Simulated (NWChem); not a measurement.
## Total energies of cyclopentadiene (C₅H₆)

```xyz
11

C     -0.7350     0.0000    -0.9933
C     -1.1810     0.0000     0.2840
C      0.0000     0.0000     1.2165
C      1.1810     0.0000     0.2840
C      0.7350     0.0000    -0.9933
H     -1.3547     0.0000    -1.8923
H     -2.2214     0.0000     0.6124
H      0.0000    -0.8818     1.8865
H      0.0000     0.8818     1.8865
H      2.2214     0.0000     0.6124
H      1.3547     0.0000    -1.8923
```
Charge 0, spin multiplicity 1.

The numbers come from NWChem runs, not from measurements. The geometry was optimised at B3LYP/def2-SVP, a minimum by its harmonic frequencies. It is one conformer; others weren't searched.

Basis set: 3-21G (57 functions).

```json
[
 {"method": "RHF", "total energy (Ha)": "-191.71358"},
 {"method": "MP2", "total energy (Ha)": "-192.15522"},
 {"method": "B2PLYP", "total energy (Ha)": "-192.73614"},
 {"method": "PBE", "total energy (Ha)": "-192.77463"},
 {"method": "B3LYP", "total energy (Ha)": "-193.03752"},
 {"method": "BP86", "total energy (Ha)": "-193.03149"},
 {"method": "CCSD(T)", "total energy (Ha)": "-192.21644"}
]
```

Total energies of different functionals aren't comparable as a measure of quality: only differences taken within one method are. 

The correlated methods keep 5 core orbitals frozen. B3LYP has NWChem's definition, with VWN1-RPA local correlation. No row is a measurement; the coupled-cluster row has its own basis-set and correlation limits.
